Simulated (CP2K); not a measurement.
**CH3FZn (SMILES [CH3][Zn][F]): PM6**

Aim: the energy change on altering one bond length of CH3FZn at PM6, from 2 runs. 

The calculation is run with CP2K 2026.2.

2 further runs of the same task are left out: 2 set aside as unsound or not needed.

### 1 Starting point

CH3FZn: 6 atoms, total charge 0, spin state singlet. SMILES: `[CH3][Zn][F]`. The shape comes from GFN2-xTB, which is rough for such elements, and wasn't checked as a minimum.

Bond lengths: C1–Zn2 1.989 Å, Zn2–F3 1.719 Å, C1–H4 1.082 Å, C1–H5 1.081 Å, C1–H6 1.082 Å. Angles: C1–Zn2–F3 179.7°, Zn2–C1–H4 110.8°, Zn2–C1–H5 110.7°, Zn2–C1–H6 110.7°, H4–C1–H5 108.2°, H4–C1–H6 108.2°, H5–C1–H6 108.2°.

### 2 A single-point energy at PM6

molecule.pdb

```
HETATM    1 C    MOL A   1       0.464  -0.424   0.424  1.00  0.00           C
HETATM    2 Zn   MOL A   1      -0.753   0.691  -0.686  1.00  0.00          ZN
HETATM    3 F    MOL A   1      -1.806   1.647  -1.651  1.00  0.00           F
HETATM    4 H    MOL A   1       0.036  -1.402   0.599  1.00  0.00           H
HETATM    5 H    MOL A   1       1.417  -0.555  -0.069  1.00  0.00           H
HETATM    6 H    MOL A   1       0.642   0.043   1.384  1.00  0.00           H
END
```

job.inp

```
&GLOBAL
    PROJECT_NAME job
    RUN_TYPE ENERGY
    PRINT_LEVEL MEDIUM
&END GLOBAL
&FORCE_EVAL
    METHOD Quickstep
    &DFT
        ! Quickstep
        &QS
            METHOD PM6
            EPS_DEFAULT 1.0E-10
            &SE
                &COULOMB
                    CUTOFF [angstrom] 50
                    RC_RANGE [angstrom] 0
                &END COULOMB
                &EXCHANGE
                    CUTOFF [angstrom] 50
                    RC_RANGE [angstrom] 0
                &END EXCHANGE
            &END SE
        &END QS
        &POISSON
            PERIODIC NONE
            POISSON_SOLVER ANALYTIC
        &END POISSON
        ! self-consistent field
        &SCF
            SCF_GUESS ATOMIC
            EPS_SCF 1.0E-06
            MAX_SCF 150
            ADDED_MOS 4
            &DIAGONALIZATION
                ALGORITHM STANDARD
            &END DIAGONALIZATION
            &MIXING
                METHOD DIRECT_P_MIXING
                ALPHA 0.4
            &END MIXING
            &SMEAR ON
                METHOD FERMI_DIRAC
                ELECTRONIC_TEMPERATURE [K] 300
            &END SMEAR
        &END SCF
        &PRINT
            &MOMENTS
                PERIODIC F
                REFERENCE COM
                MAX_MOMENT 1
            &END MOMENTS
            &MO ON
                ENERGIES T
                OCCUPATION_NUMBERS T
                NDIGITS 6
                &EACH
                    QS_SCF 0
                &END EACH
                ADD_LAST NUMERIC
            &END MO
            &HIRSHFELD OFF
            &END HIRSHFELD
        &END PRINT
    &END DFT
    ! structure
    &SUBSYS
        ! box in angstrom
        &CELL
            ABC 13.2 13 13
            PERIODIC NONE
        &END CELL
        &TOPOLOGY
            COORD_FILE_NAME molecule.pdb
            COORD_FILE_FORMAT PDB
            CONN_FILE_FORMAT OFF
            &CENTER_COORDINATES
            &END CENTER_COORDINATES
        &END TOPOLOGY
    &END SUBSYS
&END FORCE_EVAL
```

Command:

```sh
$ OMP_NUM_THREADS=1 cp2k.psmp job.inp > job.out
```

Output:

```text
CP2K| version string:                                       CP2K version 2026.2
[...]
 GLOBAL| Method name                                                        CP2K
[...]
 GLOBAL| Run type                                                         ENERGY
[...]
                             - Atoms:                                          6
[...]
                             - Spherical basis functions:                     15
[...]
 Number of electrons:                                                         16
[...]
     1 P_Mix/Diag. 0.40E+00    0.0     1.05214340       -20.8643564837 -2.09E+01
[...]
    17 DIIS/Diag.  0.92E-07    0.0     0.00000015       -24.3855477717 -1.31E-12
  *** SCF run converged in    17 steps ***
  Core-core repulsion energy [eV]:                            501.37567520939945
  Core Hamiltonian energy [eV]:                             -1108.55358359926004
  Two-electron integral energy [eV]:                         -112.77318515741162
  Electronic energy [eV]:                                   -1164.94017617796590
  Electronic entropic energy:                                  -0.00000000000000
  Fermi energy:                                                -0.02450834558951
  Total energy [eV]:                                         -663.56450096856634
  Atomic reference energy [eV]:                               660.83370521278709
  Heat of formation [kcal/mol]:                               -62.97365113468295
[...]
 SE_DIPOLE| Moment [Debye]         -2.36825103       2.14643486      -2.17173030
 SE_DIPOLE| Derivative [a.u.]       0.00000000       0.00000000       0.00000000
 ENERGY| Total FORCE_EVAL ( QS ) energy [hartree]            -24.385547771716411
[...]
```

Wall time 1 s (1 thread of Intel Xeon Platinum 8259CL at 2.50GHz (Skylake/Cascade Lake), shared host); peak memory 0.19 GiB.

### 3 The distorted shape

molecule.pdb

```
HETATM    1 C    MOL A   1       0.613  -0.082   0.363  1.00  0.00           C
HETATM    2 Zn   MOL A   1      -0.604   1.033  -0.747  1.00  0.00          ZN
HETATM    3 F    MOL A   1      -1.656   1.989  -1.712  1.00  0.00           F
HETATM    4 H    MOL A   1       0.036  -1.402   0.599  1.00  0.00           H
HETATM    5 H    MOL A   1       1.567  -0.213  -0.131  1.00  0.00           H
HETATM    6 H    MOL A   1       0.791   0.386   1.322  1.00  0.00           H
END
```

mol.inp

```
&FORCE_EVAL
    METHOD QUICKSTEP
    &DFT
        ! Quickstep
        &QS
            METHOD PM6
            EPS_DEFAULT 1.0E-10
            &SE
                &COULOMB
                    CUTOFF [angstrom] 50
                    RC_RANGE [angstrom] 0
                &END COULOMB
                &EXCHANGE
                    CUTOFF [angstrom] 50
                    RC_RANGE [angstrom] 0
                &END EXCHANGE
            &END SE
        &END QS
        &POISSON
            PERIODIC NONE
            POISSON_SOLVER ANALYTIC
        &END POISSON
        &SCF
            SCF_GUESS ATOMIC
            EPS_SCF 1.0E-06
            MAX_SCF 150
            ADDED_MOS 4
            &DIAGONALIZATION
                ALGORITHM STANDARD
            &END DIAGONALIZATION
            &MIXING
                METHOD DIRECT_P_MIXING
                ALPHA 0.4
            &END MIXING
            &SMEAR ON
                METHOD FERMI_DIRAC
                ELECTRONIC_TEMPERATURE [K] 300
            &END SMEAR
        &END SCF
        ! extra output
        &PRINT
            &MOMENTS
                PERIODIC F
                REFERENCE COM
                MAX_MOMENT 1
            &END MOMENTS
            &MO ON
                ENERGIES T
                OCCUPATION_NUMBERS T
                NDIGITS 6
                &EACH
                    QS_SCF 0
                &END EACH
                ADD_LAST NUMERIC
            &END MO
            &HIRSHFELD OFF
            &END HIRSHFELD
        &END PRINT
    &END DFT
    ! structure
    &SUBSYS
        ! vacuum box
        &CELL
            ABC 13.2 13.4 13
            PERIODIC NONE
        &END CELL
        &TOPOLOGY
            COORD_FILE_NAME molecule.pdb
            COORD_FILE_FORMAT PDB
            CONN_FILE_FORMAT OFF
            &CENTER_COORDINATES
            &END CENTER_COORDINATES
        &END TOPOLOGY
    &END SUBSYS
&END FORCE_EVAL
&GLOBAL
    PROJECT mol
    RUN_TYPE ENERGY
    PRINT_LEVEL MEDIUM
&END GLOBAL
```

Command:

```sh
$ OMP_NUM_THREADS=1 cp2k.psmp -i mol.inp > mol.out 2>&1
```

Output:

```text
CP2K| version string:                                       CP2K version 2026.2
[...]
 GLOBAL| Method name                                                        CP2K
[...]
 GLOBAL| Run type                                                         ENERGY
[...]
                             - Atoms:                                          6
[...]
                             - Spherical basis functions:                     15
[...]
 Number of electrons:                                                         16
[...]
     1 P_Mix/Diag. 0.40E+00    0.0     1.04974619       -21.0011754047 -2.10E+01
[...]
    16 DIIS/Diag.  0.21E-06    0.0     0.00000098       -24.3418198605 -1.30E-10
  *** SCF run converged in    16 steps ***
  Core-core repulsion energy [eV]:                            487.77470981104813
  Core Hamiltonian energy [eV]:                             -1104.23857450028754
  Two-electron integral energy [eV]:                          -91.82147860427146
  Electronic energy [eV]:                                   -1150.14931380242342
  Electronic entropic energy:                                  -0.00000000000000
  Fermi energy:                                                -0.02418683840938
  Total energy [eV]:                                         -662.37460399137512
  Atomic reference energy [eV]:                               660.83370521278709
  Heat of formation [kcal/mol]:                               -35.53397280309438
[...]
 SE_DIPOLE| Moment [Debye]         -2.26097722       2.59645156      -2.29840534
 SE_DIPOLE| Derivative [a.u.]       0.00000000       0.00000000       0.00000000
 ENERGY| Total FORCE_EVAL ( QS ) energy [hartree]            -24.341819860506028
[...]
```

Wall time 1.1 s (1 thread of Intel Xeon Platinum 8259CL at 2.50GHz (Skylake/Cascade Lake), shared host); peak memory 0.19 GiB.

### 4 Summary of results

Level: PM6.

| quantity | value |
| --- | --- |
| first shape: total energy | -24.38555 Eh |
| first shape: dipole moment | 3.86 D |
| first shape: HOMO energy | -11.97 eV |
| first shape: LUMO energy | 0.25 eV |
| first shape: HOMO–LUMO gap | 12.22 eV |
| first shape: heat of formation | -63.0 kcal/mol |
| distorted shape: total energy | -24.34182 Eh |
| distorted shape: dipole moment | 4.14 D |
| distorted shape: HOMO energy | -11.71 eV |
| distorted shape: LUMO energy | 0.25 eV |
| distorted shape: HOMO–LUMO gap | 11.96 eV |
| distorted shape: heat of formation | -35.5 kcal/mol |
| energy change with the C1–H4 bond stretched from 1.082 to 1.460 Å | 1.190 eV |

With the C1–H4 bond stretched from 1.082 to 1.460 Å the energy rises by 1.19 eV (115 kJ/mol). The first shape isn't relaxed at this level, so the change isn't measured from a minimum.
